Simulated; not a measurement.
A first try at a single point from an input written key by key of C2H3BO2S, SMILES OB(O)C=C=S, using the program through its Python package.

`c2h3bo2s.py`
```python
# -*- coding: utf-8 -*-
"""C2H3BO2S through the session interface."""

import dft as az
import numpy as np
import pandas as pd

DECK = """
crystal:
  periodic: [false, false, false]
  atoms:
    - { symbol: O, position_ang: [-1.7851, -0.843, -0.6739] }
    - { symbol: B, position_ang: [-0.7029, -0.1995, 0.0664] }
    - { symbol: O, position_ang: [-1.0185, 0.7527, 1.1302] }
    - { symbol: C, position_ang: [0.7827, -0.5502, -0.2708] }
    - { symbol: C, position_ang: [1.7635, 0.009, 0.381] }
    - { symbol: S, position_ang: [2.9752, 0.7009, 1.1868] }
    - { symbol: H, position_ang: [-1.9576, -0.2402, -1.4408] }
    - { symbol: H, position_ang: [-1.0573, 1.6324, 0.6766] }
    - { symbol: H, position_ang: [0.9999, -1.2621, -1.0554] }
basis:
  gaussian: { orbitals: cc-pVDZ }
hamiltonian:
  xc: b3lyp
output:
  forces: true
"""


def main():
    session = az.Session.from_yaml(DECK)
    rep = session.execute().report

    for key in ("converged", "free_energy_ev", "reference_energy_ev", "n_frozen", "n_occupied", "n_virtual"):
        print(f"{key:22s} {rep[key]}")
    symbols = ["O", "B", "O", "C", "C", "S", "H", "H", "H"]
    field = rep["mean_field"]
    print("<S^2> =", round(abs(field["state"]["spin_squared"]), 4), " all-electron relativity setting:", field["relativity"])
    print("passes:", field["passes"])
    if "symmetry" in field:
        print("occupied orbitals by irrep:", field["symmetry"]["occupied"])

    print("forces (eV/A)")
    for symbol, f in zip(symbols, rep["forces_ev_ang"]):
        print(f"  {symbol:2s} {f[0]:9.4f} {f[1]:9.4f} {f[2]:9.4f}")
    charges = rep["charge_distribution"]
    table = pd.DataFrame({"atom": symbols, "mulliken": charges["mulliken_charges_e"], "lowdin": charges["lowdin_charges_e"]})
    print(table.round(3).to_string())
    print("dipole (e A):", np.round(charges["dipole_moment_e_ang"], 4) + 0.0)


if __name__ == "__main__":
    main()
```

```console
$ python c2h3bo2s.py
Traceback (most recent call last):
  File "c2h3bo2s.py", line 53, in <module>
    main()
    ~~~~^^
  File "c2h3bo2s.py", line 32, in main
    rep = session.execute().report
          ^^^^^^^^^^^^^^^
AttributeError: 'dft.Session' object has no attribute 'execute'
$ echo $?
1
```

Find the fault and give the corrected script.

The fault: a session has to be planned before it's executed. The change:

```diff
--- before
+++ after
@@ -31,3 +31,3 @@
     session = az.Session.from_yaml(DECK)
-    rep = session.execute().report
+    rep = session.plan(threads=1).execute().report
```

After the fix:

```console
$ python c2h3bo2s.py
converged              True
free_energy_ev         -17730.415116489905
reference_energy_ev    -17730.415116489905
n_frozen               0
n_occupied             [26, 26]
n_virtual              [77, 77]
<S^2> = 0.0  all-electron relativity setting: none
passes: {'evaluations': 17, 'products': 15}
occupied orbitals by irrep: [{'A': 26}, {'A': 26}]
forces (eV/A)
  O     1.7184    1.7375    0.3068
  B    -1.7174    0.2930    0.5810
  O     0.5643   -0.5926   -2.3363
  C    -1.3879   -0.0522   -0.0040
  C     2.3935    1.2113    1.4736
  S    -1.5473   -0.8319   -0.9897
  H    -0.1052   -0.7449    0.6153
  H    -0.0716   -0.6707    0.7119
  H     0.1532   -0.3495   -0.3586
  atom  mulliken  lowdin
0    O    -0.203   0.313
1    B     0.102  -0.763
2    O    -0.201   0.312
3    C    -0.102  -0.063
4    C     0.090  -0.158
5    S    -0.059   0.273
6    H     0.163   0.011
7    H     0.164   0.011
8    H     0.047   0.063
dipole (e A): [ 0.1017  0.3189 -0.5161]
```

Caveats:
- Total energies depend on the basis set; only differences at equal settings carry meaning.
- The geometry is a force-field or estimated start, not a minimum of this method, and the basis set is short of its limit.
- The Löwdin charges here are taken after orthogonalising the functions within each atom; they differ from plain Löwdin charges, and their signs can be unphysical.
- b3lyp holds the VWN-RPA fit, as in Gaussian; the form of ORCA and Turbomole is b3lyp5.
- The whole script took 5.5 s on 1 thread of Arm Neoverse V1, with other jobs on the host, peak memory 0.29 GiB.

(A comment or docstring line of the script was reworded after the run, the code is as it ran; lines on the test bed's own set-up are left out of the output.)
